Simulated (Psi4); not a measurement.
**GaHF (SMILES [F][GaH]): UB2PLYP/def2-TZVPP (density fitting for correlation)**

Aim: the vertical doublet–quartet gap of GaHF at UB2PLYP/def2-TZVPP (density fitting for correlation), from 2 runs. 

The calculation is run with Psi4 1.11.

2 further runs of the same task are left out: 2 set aside as unsound or not needed.

### 1 The molecule

GaHF has 3 atoms, charge 0, and is taken as a doublet. SMILES: `[F][GaH]`. Geometry: relaxed at PBE0-D4/def2-TZVP.

Bond lengths: F1–Ga2 1.767 Å, Ga2–H3 1.610 Å. Angles: F1–Ga2–H3 114.1°.

### 2 A single-point energy at UB2PLYP/def2-TZVPP (density fitting for correlation)

fgah.json

```json
{
  "schema_name": "qcschema_input",
  "schema_version": 1,
  "molecule": {
    "schema_name": "qcschema_molecule",
    "schema_version": 2,
    "symbols": ["F", "Ga", "H"],
    "geometry": [-2.36593711, 0.85302237, -1.21849541, 0.55255592, 0.88779333, 0.40459036, 1.7925942, -1.86308099, 0.78877168],
    "molecular_charge": 0,
    "molecular_multiplicity": 2,
    "fix_symmetry": "c1"
  },
  "driver": "energy",
  "model": {
    "method": "b2plyp",
    "basis": "def2-TZVPP"
  },
  "keywords": {
    "reference": "uks",
    "puream": true,
    "e_convergence": 1e-09,
    "d_convergence": 1e-08,
    "scf_type": "pk",
    "dft_radial_points": 99,
    "dft_spherical_points": 590,
    "num_frozen_docc": 10,
    "maxiter": 200
  }
}
```

Launch:

```bash
$ psi4 --qcschema fgah.json -n 1 --memory 1600MB
```

stdout, cut to the lines that bear on the results:

```text
[...]
  Running in c1 symmetry.
[...]
  Nuclear repulsion =   95.413137190110845
[...]
  Multiplicity = 2
[...]
  Nalpha       = 21
  Nbeta        = 20
[...]
    Number of basis functions: 93
[...]
   @UKS iter   1: -2023.09814693741146   -2.33768e+00   3.31931e-02 DIIS/ADIIS
[...]
   @UKS iter  14: -2024.77108577111403   -9.09495e-13   4.09751e-09 DIIS
[...]
   @S^2 Observed:                7.586210586E-01
[...]
    Orbital Energies [Eh]
    ---------------------
    Alpha Occupied:
       1A   -375.199831     2A    -46.872950     3A    -41.448951
       4A    -41.447155     5A    -41.445469     6A    -25.298029
       7A     -5.893777     8A     -4.100777     9A     -4.095724
      10A     -4.091695    11A     -1.286219    12A     -1.010505
      13A     -1.008840    14A     -1.006485    15A     -1.003687
      16A     -0.998758    17A     -0.549488    18A     -0.479019
      19A     -0.468130    20A     -0.441923    21A     -0.274463
    Alpha Virtual:
      22A     -0.031466    23A      0.050387    24A      0.101089
      25A      0.192031    26A      0.203485    27A      0.226712
[...]
  @UKS Final Energy: -2024.77108577111403
   => Energetics <=
    Nuclear Repulsion Energy =             95.4131371901108452
    One-Electron Energy =               -3014.9813064705590477
    Two-Electron Energy =                 935.7135407953891217
    DFT Exchange-Correlation Energy =     -40.9164572860549072
    Empirical Dispersion Energy =           0.0000000000000000
    VV10 Nonlocal Energy =                  0.0000000000000000
    Total Energy =                      -2024.7710857711140306
[...]
 Multipole Moments:
 ------------------------------------------------------------------------------------
     Multipole            Electronic (a.u.)      Nuclear  (a.u.)        Total (a.u.)
 ------------------------------------------------------------------------------------
 L = 1.  Multiply by 2.5417464519 to convert [e a0] to [Debye]
 Dipole X            :          1.0562881           -0.1252330            0.9310551
 Dipole Y            :          1.6074994           -1.4880002            0.1194992
 Dipole Z            :         -0.0000000            0.0000000           -0.0000000
 Magnitude           :                                                    0.9386925
[...]
```

The result, in JSON:

```text
{
 "driver": "energy",
 "model": {
  "method": "b2plyp",
  "basis": "def2-TZVPP"
 },
 "success": true,
 "return_result": -2024.9216333115041,
 "properties": {
  "calcinfo_nbasis": 93,
  "calcinfo_nmo": 93,
  "calcinfo_nalpha": 21,
  "calcinfo_nbeta": 20,
  "calcinfo_natom": 3,
  "nuclear_repulsion_energy": 95.41313719011085,
  "return_energy": -2024.9216333115041,
  "scf_one_electron_energy": -3014.981306470559,
  "scf_two_electron_energy": 935.7135407953891,
  "scf_xc_energy": -40.91645728605491,
  "scf_dipole_moment": [0.9310550901348975, 0.11949919379061713, -2.1067784794366817e-15],
  "scf_total_energy": -2024.771085771114,
  "scf_iterations": 14
 }
}
```

It took 22 s on 1 thread of AMD EPYC 7R43 (Zen 3), shared host; peak memory 0.74 GiB.

### 3 The quartet, same level

fgah.inp

```
memory 1600 MB

molecule geom {
  0 4
  F     -1.252000     0.451400    -0.644800
  Ga     0.292400     0.469800     0.214100
  H      0.948600    -0.985900     0.417400
  symmetry c1
}

set {
  basis def2-TZVPP
  reference uks
  puream true
  e_convergence 1e-09
  d_convergence 1e-08
  scf_type pk
  dft_radial_points 99
  dft_spherical_points 590
  num_frozen_docc 10
  maxiter 200
}

energy_value, wavefunction = energy("b2plyp", return_wfn=True)
```

Launch:

```bash
$ psi4 -i fgah.inp -o fgah.out -n 1
```

fgah.out, cut to the lines that bear on the results:

```text
[...]
  Running in c1 symmetry.
[...]
  Nuclear repulsion =   95.413137232115915
[...]
  Multiplicity = 4
[...]
  Nalpha       = 22
  Nbeta        = 19
[...]
    Number of basis functions: 93
[...]
   @UKS iter   1: -2022.57280313140632   -1.81233e+00   3.46493e-02 ADIIS/DIIS
[...]
   @UKS iter  20: -2024.55328729239909   -2.27374e-13   2.14019e-09 DIIS
[...]
   @S^2 Observed:                3.759998435E+00
[...]
    Orbital Energies [Eh]
    ---------------------
    Alpha Occupied:
       1A   -375.217278     2A    -46.890974     3A    -41.466963
       4A    -41.465044     5A    -41.464223     6A    -25.349343
       7A     -5.913296     8A     -4.120694     9A     -4.113211
      10A     -4.113131    11A     -1.335681    12A     -1.036466
      13A     -1.026281    14A     -1.025014    15A     -1.020362
      16A     -1.018682    17A     -0.636467    18A     -0.553727
      19A     -0.515540    20A     -0.513276    21A     -0.315862
      22A     -0.187067
    Alpha Virtual:
      23A      0.026906    24A      0.071339    25A      0.152992
[...]
  @UKS Final Energy: -2024.55328729239909
   => Energetics <=
    Nuclear Repulsion Energy =             95.4131372321159148
    One-Electron Energy =               -3013.8002948248977191
    Two-Electron Energy =                 934.7199499965610130
    DFT Exchange-Correlation Energy =     -40.8860796961779585
    Empirical Dispersion Energy =           0.0000000000000000
    VV10 Nonlocal Energy =                  0.0000000000000000
    Total Energy =                      -2024.5532872923990908
[...]
 Multipole Moments:
 ------------------------------------------------------------------------------------
     Multipole            Electronic (a.u.)      Nuclear  (a.u.)        Total (a.u.)
 ------------------------------------------------------------------------------------
 L = 1.  Multiply by 2.5417464519 to convert [e a0] to [Debye]
 Dipole X            :          1.0198315           -0.1252330            0.8945985
 Dipole Y            :          0.9062230           -1.4880002           -0.5817773
 Dipole Z            :          0.0000000            0.0000000            0.0000000
 Magnitude           :                                                    1.0671322
[...]
```

It took 37 s on 1 thread of AMD EPYC 7R43 (Zen 3), shared host; peak memory 0.75 GiB.

### 4 Results

At UB2PLYP/def2-TZVPP (density fitting for correlation), 10 core orbitals frozen:

| quantity | value |
| --- | --- |
| doublet: total energy | -2024.92163 Eh |
| doublet: HOMO energy (SCF part's orbitals) (highest over α and β) | -7.47 eV |
| doublet: LUMO energy (SCF part's orbitals) (lowest over α and β) | -1.97 eV |
| doublet: ⟨S²⟩ | 0.759 |
| quartet: total energy | -2024.69849 Eh |
| quartet: HOMO energy (SCF part's orbitals) (highest over α and β) | -5.09 eV |
| quartet: ⟨S²⟩ | 3.760 |
| vertical energy of the quartet above the doublet | 6.072 eV |

What this shows: At this shape the quartet lies 6.07 eV (140 kcal/mol) above the doublet.
